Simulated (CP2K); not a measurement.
# GFN2-xTB run of ZrNH3IOF (SMILES [NH2][Zr]([OH])([F])[I])

What is the energy difference between two shapes of ZrNH3IOF at GFN2-xTB? 

The calculation is run with CP2K 2026.2.

6 further runs of the same task are left out: 1 that didn't finish, 5 set aside as unsound or not needed.

## 1. The molecule

ZrNH3IOF has 8 atoms, charge 0, and is taken as a singlet. SMILES: `[NH2][Zr]([OH])([F])[I]`. Geometry: a GFN2-xTB relaxation, a rough one for these elements and not checked as a minimum. This is one conformer, not always the lowest.

Bond lengths: N1–Zr2 2.009 Å, Zr2–O3 1.860 Å, Zr2–F4 1.867 Å, Zr2–I5 2.776 Å, N1–H6 1.028 Å, N1–H7 1.025 Å, O3–H8 0.962 Å. Angles: N1–Zr2–O3 109.5°, N1–Zr2–F4 105.4°, N1–Zr2–I5 112.1°, O3–Zr2–F4 113.4°, O3–Zr2–I5 112.4°, F4–Zr2–I5 103.8°, Zr2–N1–H6 117.3°, Zr2–N1–H7 124.8°, Zr2–O3–H8 139.3°, H6–N1–H7 106.2°.

## 2. The energy at GFN2-xTB

Contents of qs.inp:

```
&GLOBAL
  PROJECT_NAME qs
  RUN_TYPE ENERGY
  PRINT_LEVEL MEDIUM
&END GLOBAL

&FORCE_EVAL
  METHOD QUICKSTEP
  &DFT
    CHARGE 0
    MULTIPLICITY 1
    &QS
      METHOD XTB
      EPS_DEFAULT 1.0E-10
      &XTB
        GFN_TYPE TBLITE
        &TBLITE
          METHOD GFN2
        &END TBLITE
        CHECK_ATOMIC_CHARGES F
      &END XTB
    &END QS
    &POISSON
      PERIODIC NONE
      POISSON_SOLVER ANALYTIC
    &END POISSON
    &SCF
      SCF_GUESS ATOMIC
      EPS_SCF 1.0E-06
      MAX_SCF 150
      ADDED_MOS 8
      &DIAGONALIZATION
        ALGORITHM STANDARD
      &END DIAGONALIZATION
      &MIXING
        METHOD DIRECT_P_MIXING
        ALPHA 0.4
      &END MIXING
      &SMEAR ON
        METHOD FERMI_DIRAC
        ELECTRONIC_TEMPERATURE [K] 300
      &END SMEAR
    &END SCF
    &PRINT
      &MOMENTS
        PERIODIC F
        REFERENCE COM
        MAX_MOMENT 1
      &END MOMENTS
      &MO ON
        ENERGIES T
        OCCUPATION_NUMBERS T
        NDIGITS 6
        &EACH
          QS_SCF 0
        &END EACH
        ADD_LAST NUMERIC
      &END MO
      &HIRSHFELD OFF
      &END HIRSHFELD
    &END PRINT
  &END DFT
  &SUBSYS
    &CELL
      ABC [angstrom] 16.2 14.8 15.8
      PERIODIC NONE
    &END CELL
    &COORD
      UNIT bohr
      N      2.1860163     1.7256034     0.4002251
      Zr    -0.7786616    -0.3359366    -0.7705547
      O     -2.3988561    -1.7441416     2.0127662
      F      0.5656706    -2.7421438    -2.9733518
      I     -4.0450533     2.4408081    -3.7948913
      H      3.8736551     1.4611551    -0.5237943
      H      2.6338058     2.0620314     2.2542732
      H     -2.0365956    -2.8673759     3.3953087
    &END COORD
    &TOPOLOGY
      &CENTER_COORDINATES
      &END CENTER_COORDINATES
    &END TOPOLOGY
  &END SUBSYS
&END FORCE_EVAL
```

Launch:

```
$ OMP_NUM_THREADS=1 cp2k.psmp qs.inp > qs.out
```

Standard output, cut to the lines that bear on the results:

```text
CP2K| version string:                                       CP2K version 2026.2
[...]
 GLOBAL| Method name                                                        CP2K
[...]
 GLOBAL| Run type                                                         ENERGY
[...]
                             - Atoms:                                          8
[...]
                             - Spherical basis functions:                     33
[...]
 Number of electrons:                                                         32
[...]
  *** SCF run converged in    24 steps ***
[...]
  Fermi energy:                                                -0.33187689128804
[...]
 TB_DIPOLE| Moment [Debye]          1.34295933       1.11417555       2.52551506
 TB_DIPOLE| Derivative [a.u.]       0.00000000       0.00000000       0.00000000
[...]
 ENERGY| Total FORCE_EVAL ( QS ) energy [hartree]            -18.790291376158581
[...]
```

Run time: 0.22 s. Hardware: 1 thread of Arm Neoverse V2, shared host.

## 3. The distorted shape, same level

Contents of qs.inp:

```
&GLOBAL
 PROJECT_NAME qs
 RUN_TYPE ENERGY
 PRINT_LEVEL MEDIUM
&END GLOBAL

&FORCE_EVAL
 METHOD QS
 &DFT
  &QS
   METHOD XTB
   EPS_DEFAULT 1.0E-10
   &XTB
    GFN_TYPE TBLITE
    &TBLITE
     METHOD GFN2
    &END TBLITE
    CHECK_ATOMIC_CHARGES F
   &END XTB
  &END QS
  &POISSON
   PERIODIC NONE
   POISSON_SOLVER ANALYTIC
  &END POISSON
  &SCF
   SCF_GUESS ATOMIC
   EPS_SCF 1.0E-06
   MAX_SCF 150
   ADDED_MOS 8
   &DIAGONALIZATION
    ALGORITHM STANDARD
   &END DIAGONALIZATION
   &MIXING
    METHOD DIRECT_P_MIXING
    ALPHA 0.4
   &END MIXING
   &SMEAR ON
    METHOD FERMI_DIRAC
    ELECTRONIC_TEMPERATURE [K] 300
   &END SMEAR
  &END SCF
  &PRINT
   &MOMENTS
    PERIODIC F
    REFERENCE COM
    MAX_MOMENT 1
   &END MOMENTS
   &MO ON
    ENERGIES T
    OCCUPATION_NUMBERS T
    NDIGITS 6
    &EACH
     QS_SCF 0
    &END EACH
    ADD_LAST NUMERIC
   &END MO
   &HIRSHFELD OFF
   &END HIRSHFELD
  &END PRINT
 &END DFT
 &SUBSYS
  &CELL
   ABC 16.2 14.8 15.8
   PERIODIC NONE
  &END CELL
  &COORD
   UNIT bohr
   N      2.1815074     1.7197849     0.3635323
   Zr    -0.8136027    -0.3428984    -0.7750976
   O     -2.3787306    -1.6773852     1.9649693
   F      0.5363175    -2.7342731    -2.9745158
   I     -4.0512308     2.3963126    -3.8346663
   H      3.9293000     1.4284496    -0.5571272
   H      2.5869935     2.0686567     2.2030843
   H     -2.0458931    -2.9234762     3.4219331
  &END COORD
  &TOPOLOGY
   &CENTER_COORDINATES
   &END CENTER_COORDINATES
  &END TOPOLOGY
 &END SUBSYS
&END FORCE_EVAL
```

Launch:

```
$ OMP_NUM_THREADS=1 cp2k.psmp -i qs.inp > qs.out 2>&1
```

Standard output, cut to the lines that bear on the results:

```text
CP2K| version string:                                       CP2K version 2026.2
[...]
 GLOBAL| Method name                                                        CP2K
[...]
 GLOBAL| Run type                                                         ENERGY
[...]
                             - Atoms:                                          8
[...]
                             - Spherical basis functions:                     33
[...]
 Number of electrons:                                                         32
[...]
  *** SCF run converged in    22 steps ***
[...]
  Fermi energy:                                                -0.32836083578052
[...]
 TB_DIPOLE| Moment [Debye]          1.19565820       0.91314903       2.71582886
 TB_DIPOLE| Derivative [a.u.]       0.00000000       0.00000000       0.00000000
[...]
 ENERGY| Total FORCE_EVAL ( QS ) energy [hartree]            -18.788508731017611
[...]
```

Run time: 0.22 s. Hardware: 1 thread of Arm Neoverse V2, shared host.

## 4. What came out

Level: GFN2-xTB.

```
                                                  quantity         value
                                 first shape: total energy  -18.79029 Eh
    first shape: dipole moment (from atomic charges alone)        3.07 D
                                  first shape: HOMO energy     -11.14 eV
                                  first shape: LUMO energy      -8.15 eV
                                first shape: HOMO–LUMO gap       2.99 eV
                             distorted shape: total energy  -18.78851 Eh
distorted shape: dipole moment (from atomic charges alone)        3.10 D
                              distorted shape: HOMO energy     -11.06 eV
                              distorted shape: LUMO energy      -8.05 eV
                            distorted shape: HOMO–LUMO gap       3.01 eV
                    energy change with the atoms displaced      0.049 eV
```

What this shows: With the atoms displaced the energy rises by 0.05 eV (1.1 kcal/mol). The dipole (first shape) comes from point charges on the atoms alone, without atomic dipoles, so it is partial. The dipole (distorted shape) comes from point charges on the atoms alone, without atomic dipoles, so it is partial.
